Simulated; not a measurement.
# Sn2Bi2S: what a guessed cell relaxes into, part 3 of 3

Where does this trial cell of Sn2Bi2S go when cell and atoms are let free?

DFT PBE, scalar-relativistic, plane waves, PAW.

## (4) Relaxation on the finer mesh

The end of the coarse run is made exact in the group found at a tolerance of 0.06 Å and reduced to its primitive cell.

The input, input.yaml:

```yaml
crystal:
  lattice:
    - [5.2704570906, 0.0, 0.0]
    - [-2.6352285453, 4.56434973, 0.0]
    - [0.0, 0.0, 8.5521892442]
  atoms:
    - { symbol: Sn, position: [0.3333333333, 0.6666666667, 0.5] }
    - { symbol: Sn, position: [0.6666666667, 0.3333333333, 0.5] }
    - { symbol: Bi, position: [0.0, 0.0, 0.7031709411] }
    - { symbol: Bi, position: [0.0, 0.0, 0.2968290589] }
    - { symbol: S, position: [0.0, 0.0, 0.0] }
basis:
  ecutwfc: 420
kpoints:
  mp_grid: { grid: [12, 12, 6] }
hamiltonian:
  xc: pbe
scf:
  occupations: { method: gaussian, width: 0.1 }
output:
  forces: true
  stress: true
  eigenvalues: true
relax:
  adjacent_minimum: "off"
  f_tol: 0.01
  max_steps: 80
  cell: { stress_tol: 0.05 }
```

The run is started by

```bash
dft run input.yaml --threads 1 --pin off --max-ram 2560MiB --backend cpu --events-out ev --progress --plain --runs-dir out
```

The program printed:

```text
Warning: RAYON_NUM_THREADS=1 ignored (pool sized by the plan → 1); use --threads N
Engine: dft, x86_64-unknown-linux-gnu
Pseudopotentials: kind: paw
Pseudopotential: Sn, paw, valence charge 14, recommended cutoff 420 eV (normal), Sn.paw
Pseudopotential: Bi, paw, valence charge 15, recommended cutoff 420 eV (normal), Bi.paw
Pseudopotential: S, paw, valence charge 6, recommended cutoff 420 eV (normal), S.paw
Functional definition: PBE
  parameter kappa = 0.804
  parameter beta = 0.06672455060314922
  exchange = pbe_x(kappa = kappa, mu = beta*pi^2/3)
  correlation = pbe_c(beta = beta)
Crystal: 5 atoms, lattice volume = 205.733 Å³
Basis set: ecut = 420 eV, 4019 PW (Γ), exchange–correlation on 72×72×120 points (8 copies of the dense FFT grid, shifted against one another)
Bands: 39, of which v1, the nominal top of the filled ones, is band 32 counted from 1 (31 counted from 0)
Symmetry: 24 space group operations
Space group: P6/mmm (ITA 191), of the structure as read, at distance tolerance 5.9e-5 Å
k-points: 76 of 864
Non-local potential: Sn, projectors of the file, l = 0: 2, l = 1: 2, l = 2: 2, l = 3: 2
Non-local potential: Bi, projectors of the file, l = 0: 2, l = 1: 2, l = 2: 2, l = 3: 2
Non-local potential: S, projectors of the file, l = 0: 2, l = 1: 2, l = 2: 2
PAW form: soft (Blöchl's): semilocal exchange-correlation on the pseudo side does not see the compensation charge
PAW one-centre angular grid: Sn, 590 points (default); XC on 64 Gauss nodes
PAW one-centre angular grid: Bi, 590 points (default); XC on 64 Gauss nodes
PAW one-centre angular grid: S, 110 points (default); XC on 64 Gauss nodes
Initial density: superposition of atomic densities (neutral atoms: chi_scale 0, normalization atom), corrected by the library's trained network
Initial wavefunctions: pseudopotential atomic-orbital guess
Functional: x = pbe(κ = 0.804, μ = 0.2195149727645171), c = pbe(β = 0.06672455060314922)
SCF iter   1: F=—  HF=-37742.317520 eV  |F-HF|=—  |Δ(HF+E_count)|=         —  Δρ=2.18e-3  dr2=4.52e-2  ethr=1.77e-3  ⟨swp⟩=7.2  Hψ=12380  notcnv=0
preconditioner: auto → LDOS  [metal: Δε(μ)=0.025 eV  Ē_g=18.190 eV  σ=0.100 eV  W_gap=0.14  n_scr=36 (ndim 8)  ℏωp=20.7 eV  f_vac=0.222  D(μ)=2.81/eV (n_scr^D=22)  β→1.0]
SCF iter   2: F=—  HF=-37742.313144 eV  |F-HF|=—  |Δ(HF+E_count)|=   4.38e-3  Δρ=5.98e-4  dr2=8.17e-4  ethr=7.06e-5  ⟨swp⟩=2.1  Hψ=4442  notcnv=0  defer=6
SCF iter   3: F=—  HF=-37742.313224 eV  |F-HF|=—  |Δ(HF+E_count)|=   7.96e-5  Δρ=3.16e-4  dr2=2.58e-4  ethr=1.28e-6  ⟨swp⟩=2.1  Hψ=5310  notcnv=0  defer=6
SCF iter   4: F=—  HF=-37742.313145 eV  |F-HF|=—  |Δ(HF+E_count)|=   7.90e-5  Δρ=5.96e-5  dr2=7.67e-6  ethr=4.04e-7  ⟨swp⟩=2.0  Hψ=5268  notcnv=0  defer=6
SCF iter   5: F=—  HF=-37742.313233 eV  |F-HF|=—  |Δ(HF+E_count)|=   8.86e-5  Δρ=1.37e-5  dr2=4.35e-7  ethr=1.20e-8  ⟨swp⟩=2.0  Hψ=3784  notcnv=0  defer=6
SCF iter   6: F=-37742.313233 eV  HF=-37742.313233 eV  |F-HF|=3.26e-8  |Δ(HF+E_count)|=   2.43e-7  Δρ=5.78e-6  dr2=7.53e-8  ethr=1.56e-10  ⟨swp⟩=10.4  Hψ=15825  notcnv=0
SCF 1 converged in 6 iterations: F = -37742.313233 eV  dr2 = 7.53e-8
relax step   1: F+E_penalty+E_count = -37742.31323339 eV  Δ(F+E_penalty+E_count) = +0.000e0 eV  max|allowed force component| = 6.337e-2 eV/Å  Δτ_max = 0.0000 Å  P = -0.074 GPa  Ω = 205.733 Å³  (6 SCF iters, dr2 threshold 1.00e-7 eV, accepted)
Crystal: 5 atoms, lattice volume = 204.690 Å³
Basis set: ecut = 420 eV, 3995 PW (Γ), exchange–correlation on 72×72×120 points (8 copies of the dense FFT grid, shifted against one another)
Initial density: handed on by an earlier stage of this run
Initial wavefunctions: those handed on with the density
iter 1 solved again at ethr=3.68e-7 eV; its pass at ethr=3.10e-3 eV (dr2=2.35e-4 eV) is discarded
SCF iter   1: F=—  HF=-37742.313815 eV  |F-HF|=—  |Δ(HF+E_count)|=         —  Δρ=2.82e-4  dr2=2.17e-4  ethr=3.68e-7  ⟨swp⟩=3.1  Hψ=15609  notcnv=0
preconditioner: auto → LDOS  [metal: Δε(μ)=0.015 eV  Ē_g=18.200 eV  σ=0.100 eV  W_gap=0.08  n_scr=36 (ndim 8)  ℏωp=20.8 eV  f_vac=0.227  D(μ)=2.77/eV (n_scr^D=22)  β→1.0]
SCF iter   2: F=—  HF=-37742.313794 eV  |F-HF|=—  |Δ(HF+E_count)|=   2.09e-5  Δρ=7.30e-5  dr2=7.94e-6  ethr=3.39e-7  ⟨swp⟩=2.0  Hψ=3884  notcnv=0
SCF iter   3: F=—  HF=-37742.313798 eV  |F-HF|=—  |Δ(HF+E_count)|=   3.61e-6  Δρ=3.29e-5  dr2=3.27e-6  ethr=1.24e-8  ⟨swp⟩=2.0  Hψ=5436  notcnv=0
SCF iter   4: F=-37742.313797 eV  HF=-37742.313797 eV  |F-HF|=6.87e-8  |Δ(HF+E_count)|=   7.24e-7  Δρ=9.05e-6  dr2=1.92e-7  ethr=3.92e-10  ⟨swp⟩=5.8  Hψ=16203  notcnv=0
SCF 2 converged in 4 iterations: F = -37742.313797 eV  dr2 = 1.92e-7
relax step   2: F+E_penalty+E_count = -37742.31379685 eV  Δ(F+E_penalty+E_count) = -5.635e-4 eV  max|allowed force component| = 3.229e-2 eV/Å  Δτ_max = 0.0106 Å  P = +0.041 GPa  Ω = 204.690 Å³  energy of the carried Pulay correction = +1.271e-4 eV  (4 SCF iters, dr2 threshold 2.51e-7 eV, accepted)
Crystal: 5 atoms, lattice volume = 204.902 Å³
iter 1 solved again at ethr=8.08e-8 eV; its pass at ethr=3.10e-3 eV (dr2=5.17e-5 eV) is discarded
SCF iter   1: F=—  HF=-37742.313981 eV  |F-HF|=—  |Δ(HF+E_count)|=         —  Δρ=1.39e-4  dr2=6.49e-5  ethr=8.08e-8  ⟨swp⟩=3.0  Hψ=17021  notcnv=0
preconditioner: auto → LDOS  [metal: Δε(μ)=0.039 eV  Ē_g=18.198 eV  σ=0.100 eV  W_gap=0.22  n_scr=36 (ndim 8)  ℏωp=20.8 eV  f_vac=0.227  D(μ)=2.81/eV (n_scr^D=22)  β→1.0]
SCF iter   2: F=—  HF=-37742.313996 eV  |F-HF|=—  |Δ(HF+E_count)|=   1.52e-5  Δρ=3.17e-5  dr2=1.96e-6  ethr=8.08e-8  ⟨swp⟩=2.0  Hψ=3805  notcnv=0
SCF iter   3: F=—  HF=-37742.313997 eV  |F-HF|=—  |Δ(HF+E_count)|=   6.28e-7  Δρ=1.69e-5  dr2=8.83e-7  ethr=1.02e-10  ⟨swp⟩=8.9  Hψ=16529  notcnv=0
SCF iter   4: F=-37742.313996 eV  HF=-37742.313996 eV  |F-HF|=3.89e-9  |Δ(HF+E_count)|=   2.36e-7  Δρ=3.66e-6  dr2=3.27e-8  ethr=1.02e-10  ⟨swp⟩=4.0  Hψ=14313  notcnv=0
SCF 3 converged in 4 iterations: F = -37742.313996 eV  dr2 = 3.27e-8
relax step   3: F+E_penalty+E_count = -37742.31399642 eV  Δ(F+E_penalty+E_count) = -1.996e-4 eV  max|allowed force component| = 2.549e-3 eV/Å  Δτ_max = 0.0057 Å  P = +0.007 GPa  Ω = 204.902 Å³  energy of the carried Pulay correction = +1.012e-4 eV  (4 SCF iters, dr2 threshold 6.52e-8 eV, accepted)
Initial wavefunctions: pseudopotential atomic-orbital guess (no wavefunctions were taken with the density)
iter 1 solved again at ethr=8.41e-8 eV; its pass at ethr=3.10e-3 eV (dr2=5.38e-5 eV) is discarded
SCF iter   1: F=—  HF=-37742.313819 eV  |F-HF|=—  |Δ(HF+E_count)|=         —  Δρ=6.09e-6  dr2=4.64e-8  ethr=8.41e-8  ⟨swp⟩=4.3  Hψ=21996  notcnv=0
preconditioner: auto → LDOS  [metal: Δε(μ)=0.039 eV  Ē_g=18.197 eV  σ=0.100 eV  W_gap=0.22  n_scr=36 (ndim 8)  ℏωp=20.8 eV  f_vac=0.227  D(μ)=2.80/eV (n_scr^D=22)  β→1.0]
SCF iter   2: F=—  HF=-37742.313895 eV  |F-HF|=—  |Δ(HF+E_count)|=   7.54e-5  Δρ=2.82e-6  dr2=1.31e-8  ethr=7.24e-11  ⟨swp⟩=3.3  Hψ=7685  notcnv=0
SCF iter   3: F=—  HF=-37742.313895 eV  |F-HF|=—  |Δ(HF+E_count)|=   3.08e-9  Δρ=7.58e-7  dr2=1.18e-9  ethr=2.05e-11  ⟨swp⟩=2.0  Hψ=5403  notcnv=0
SCF iter   4: F=—  HF=-37742.313895 eV  |F-HF|=—  |Δ(HF+E_count)|=  7.13e-10  Δρ=2.78e-7  dr2=1.24e-10  ethr=1.84e-12  ⟨swp⟩=2.0  Hψ=5404  notcnv=0
SCF iter   5: F=-37742.313895 eV  HF=-37742.313895 eV  |F-HF|=7.28e-12  |Δ(HF+E_count)|=  7.28e-12  Δρ=7.64e-8  dr2=1.16e-11  ethr=1.00e-12  ⟨swp⟩=7.2  Hψ=13180  notcnv=0
SCF 4 converged in 5 iterations: F = -37742.313895 eV  dr2 = 1.16e-11
relax step   4: F+E_penalty+E_count = -37742.31389459 eV  Δ(F+E_penalty+E_count) = +1.018e-4 eV  max|allowed force component| = 2.566e-3 eV/Å  Δτ_max = 0.0000 Å  P = +0.007 GPa  Ω = 204.902 Å³  stress off target by 1.13e-2 GPa  SCF on the basis re-selected at this cell (its energy is not comparable with the rows above)  (5 SCF iters)
basis re-selected at this cell: Δ(F+E_penalty+E_count) = +1.018e-4 eV, ΔP = +0.000 GPa vs the last step (what re-selecting the basis moved, of the pressure what is left beyond the Pulay correction that the steps carried, after the strain that the cell walked since its last selection, with what the two solves' SCF thresholds leave and, on support functions, any second-order correction that the steps lacked; it is no measure of the basis error at this ecutwfc). This SCF's stress stands 1.13e-2 GPa from its target on what of the cell is left free (relax.cell.stress_tol is 5.00e-2 GPa) and its largest allowed force component is 2.57e-3 eV/Å (relax.f_tol is 1.00e-2 eV/Å): within both
SCF converged after 5 iterations
Free energy (F): -37742.313895 eV
Harris-Foulkes:  -37742.313895 eV  (|F-HF|=7.28e-12)
Internal energy: -37742.299902 eV  (E = F + TS)
E sigma→0 (E₀):  -37742.306898 eV
Entropy (-TS):   -0.013993 eV (-2.799 meV/atom)
Fermi energy:    5.332211 eV
--- Per-component energies (eV) ---
  E_band       = -673.486110
  E_kinetic    = 1079.039028
  E_local      = -8121.954964  (includes V_loc(G=0)·N_el)
  E_nonlocal   = 1083.946749
  E_hartree    = 3566.621522
  E_xc         = -1162.722503
  E_vxc        = -564.600496  (∫ρ·V_xc dr)
  E_paw        = -30196.324515  (= ΣΔE_a)
  E_vpaw       = -1283.158668  (= ΣTr[D̂ρ^β])
  E_aug_tail   = -0.000863  (compensation charges beyond the density's cutoff)
  E_ewald      = -3990.904355
  E_smearing   = -0.013993  (= −TS)
  E_closure    = 0.000000  (closes the sum)
  Σ components = -37742.313895   (vs F -37742.313895, Δ=0.00e0)
--- Forces (eV/Å), atoms counted from 1 ---
  atom   1  Sn     0.00000000     0.00000000     0.00000000
  atom   2  Sn    -0.00000000    -0.00000000     0.00000000
  atom   3  Bi    -0.00000000     0.00000000    -0.00256554
  atom   4  Bi    -0.00000000    -0.00000000     0.00256554
  atom   5  S      0.00000000     0.00000000     0.00000000
  max |Σ_I F_I| component: 8.10e-18 eV/Å
--- Stress (GPa, compression-positive) ---
        0.011313      -0.000000       0.000000
        0.000000       0.011313      -0.000000
        0.000000      -0.000000      -0.002406
  P = ⅓ Tr σ = 0.0067 GPa (0.067 kbar)
--- Band table (eV; the first three rows and the last of 76) ---
  k-point 0: bands = ["-17.7501", "-17.6578", "-17.6536", "-17.6536", "-17.6247", "-17.6247", "-17.6137", "-17.6137", "-17.6130", "-17.6130", "-16.2927", "-16.2689", "-16.2689", "-16.2415", "-16.2415", "-16.1589", "-16.1589", "-16.1581", "-16.1581", "-16.1370", "-7.6086", "-5.5834", "-5.4532", "-1.9959", "1.6310", "1.8997", "2.9714", "2.9714", "3.6151", "3.6151", "4.5523", "4.5523", "4.7449", "5.1111", "5.2321", "5.2321", "7.9176", "9.0743", "10.4540"]
  k-point 1: bands = ["-17.7475", "-17.6604", "-17.6534", "-17.6534", "-17.6249", "-17.6249", "-17.6137", "-17.6137", "-17.6130", "-17.6130", "-16.2927", "-16.2689", "-16.2689", "-16.2415", "-16.2415", "-16.1589", "-16.1589", "-16.1581", "-16.1581", "-16.1370", "-7.5714", "-6.0519", "-4.9037", "-2.1368", "1.6310", "1.7764", "3.0283", "3.0283", "3.6153", "3.6153", "4.2644", "4.2644", "4.6398", "5.5324", "5.5324", "5.5724", "7.9146", "9.2516", "9.9084"]
  k-point 2: bands = ["-17.7420", "-17.6661", "-17.6532", "-17.6532", "-17.6251", "-17.6251", "-17.6137", "-17.6137", "-17.6130", "-17.6130", "-16.2927", "-16.2689", "-16.2689", "-16.2415", "-16.2415", "-16.1589", "-16.1589", "-16.1581", "-16.1581", "-16.1370", "-7.4785", "-6.4475", "-4.2905", "-2.4961", "1.5782", "1.6311", "3.1971", "3.1971", "3.6156", "3.6156", "3.8396", "3.8396", "4.5653", "5.9436", "5.9436", "6.5172", "7.9088", "8.8416", "9.7486"]
  k-point 75: bands = ["-17.7378", "-17.6689", "-17.6519", "-17.6519", "-17.6254", "-17.6254", "-17.6139", "-17.6139", "-17.6102", "-17.6102", "-16.3659", "-16.2942", "-16.2942", "-16.2573", "-16.2017", "-16.2017", "-16.1487", "-16.1314", "-16.1314", "-16.0589", "-7.3647", "-6.0112", "-3.7566", "-2.3583", "-2.3583", "0.2446", "2.6540", "2.6540", "4.2896", "4.3885", "4.3885", "4.8619", "4.8619", "7.8668", "7.8782", "7.8782", "8.3103", "8.6272", "8.6272"]
--- Relaxed structure (3 steps of the walk, 3 accepted, 1 SCFs on fresh bases) ---
  F+E_penalty+E_count = -37742.31389459 eV   max|allowed force component| = 2.566e-3 eV/Å   (the final SCF, on the basis selected at the relaxed cell)
  cell:  # Å, volume = 204.9022 Å³
    - [5.259823982035238, -1.8340703575694348e-33, 0.0]
    - [-2.629911991017619, 4.55514118787714, -1.563533529452153e-33]
    - [0.0, -2.9063308759890497e-33, 8.552116568339843]
  atoms:
    - { symbol: Sn, position: [0.33333333333333326, 0.6666666666666666, 0.5] }
    - { symbol: Sn, position: [0.6666666666666667, 0.33333333333333326, 0.5] }
    - { symbol: Bi, position: [8.162624083716429e-35, 1.2183822545098328e-34, 0.7025971854872822] }
    - { symbol: Bi, position: [-2.0000284603767062e-35, -9.968582082353178e-35, 0.29740281451271783] }
    - { symbol: S, position: [8.297186194038799e-35, -3.990949087644042e-35, 1.0295115178936058e-84] }
```

Run time: 5.6 min. Hardware: 1 thread of Intel Xeon at 2.50GHz (Skylake/Cascade Lake), shared host; peak memory 0.77 GiB.

The steps of the relaxation:

| step | energy from step 1 (eV/cell) | largest force component (eV/Å) | pressure (GPa) | volume (Å³) |
| --- | --- | --- | --- | --- |
| 1 | 0.0000 | 0.0634 | -0.07 | 205.73 |
| 2 | -0.0006 | 0.0323 | 0.04 | 204.69 |
| 3 | -0.0008 | 0.0025 | 0.01 | 204.90 |
| 4 | -0.0007 | 0.0026 | 0.01 | 204.90 |

Step 1 is the start. Step 4 repeats the geometry before it on a plane-wave basis chosen anew for that cell, so its energy need not be comparable with the rows above.

|  | before | after | change |
| --- | --- | --- | --- |
| a (Å) | 5.270 | 5.260 | -0.2 % |
| b (Å) | 5.270 | 5.260 | -0.2 % |
| c (Å) | 8.552 | 8.552 | 0.0 % |
| volume (Å³/atom) | 41.15 | 40.98 | -0.4 % |
| shortest distance (Å) | 2.539 | 2.543 | +0.2 % |
| space group (0.01 Å) | P6/mmm | P6/mmm | same |

Forces and stress were held to the start's 24 operations: a distortion of lower symmetry was not tested.

## (5) Variant: ecutwfc 400 eV

The input, input.yaml:

```yaml
crystal:
  lattice:
    - [5.259823982, 0.0, 0.0]
    - [-2.629911991, 4.5551411879, 0.0]
    - [0.0, 0.0, 8.5521165683]
  atoms:
    - { symbol: Sn, position: [0.3333333333, 0.6666666667, 0.5] }
    - { symbol: Sn, position: [0.6666666667, 0.3333333333, 0.5] }
    - { symbol: Bi, position: [0.0, 0.0, 0.7025971855] }
    - { symbol: Bi, position: [0.0, 0.0, 0.2974028145] }
    - { symbol: S, position: [0.0, 0.0, 0.0] }
basis:
  ecutwfc: "400 eV"
kpoints:
  mp_grid: { grid: [12, 12, 6] }
hamiltonian:
  xc: pbe
scf:
  occupations: { method: gaussian, width: 0.1 }
output:
  forces: true
  eigenvalues: true
  stress: true
```

The run is started by

```bash
dft run input.yaml --threads 1 --pin off --max-ram 2560MiB --backend cpu --events-out ev --progress --plain --runs-dir out
```

The program printed (excerpt; [...] marks lines left out):

```text
Warning: basis.ecutwfc = 400 eV is below the records' recommended 420 eV, and the density's cutoff is lower with it unless basis.ecutrho_ratio is high enough to keep the records' density cutoff: compare with a run at a higher cutoff
Warning: RAYON_NUM_THREADS=1 ignored (pool sized by the plan → 1); use --threads N
[...]
[... 3 set-up lines as earlier in the session ...]
[...]
Fermi energy:    5.332173 eV
[...]
--- Forces (eV/Å), atoms counted from 1 ---
  atom   1  Sn     0.00000000     0.00000000     0.00000000
  atom   2  Sn     0.00000000    -0.00000000     0.00000000
  atom   3  Bi     0.00000000     0.00000000    -0.00247544
  atom   4  Bi     0.00000000     0.00000000     0.00247544
  atom   5  S     -0.00000000     0.00000000     0.00000000
[...]
--- Stress (GPa, compression-positive) ---
        0.012979       0.000000       0.000000
        0.000000       0.012979       0.000000
        0.000000       0.000000      -0.001007
  P = ⅓ Tr σ = 0.0083 GPa (0.083 kbar)
--- Band table (eV; the first three rows and the last of 76) ---
[...]
```

It took 63 s on 1 thread of Intel Xeon at 2.50GHz (Skylake/Cascade Lake), shared host; peak memory 0.71 GiB.

```
    run     ending  energy change  pressure (GPa)  gap (eV)  force (eV/Å)  cycles     time
 step 4  converged              0             0.0      0.00          0.00       -  5.6 min
variant  converged  +0.4 meV/atom             0.0      0.00          0.00       6     63 s
```

Changing the cutoff hardly moves the energy: +0.4 meV/atom.

## (6) What came out

The summary covers parts 1 to 3. Changes of volume or cell count from the first structure of part 1.

```
                              quantity                                                                       value
symmetry at the end (tolerance 0.05 Å)                                                space group P6/mmm (No. 191)
                     conventional cell  a = 5.260 Å, b = 5.260 Å, c = 8.552 Å, α = 90.00°, β = 90.00°, γ = 120.00°
                                volume                                                               40.98 Å³/atom
     energy over the elements, grey Sn                                                               +0.26 eV/atom
                       gap on the mesh                                                                none (metal)
```

In words: The space group P6/mmm (No. 191) is kept, and the volume per atom grows by 31.1 % from the first guess. The formation energy is positive, so the separate elements lie lower. No finished test with a distortion of lower symmetry is shown, so the end may be a saddle point. The runs treat Bi without spin-orbit coupling. Where forces pass 15 eV/Å atoms stand far too close, the PAW spheres overlap strongly and those numbers are rough.
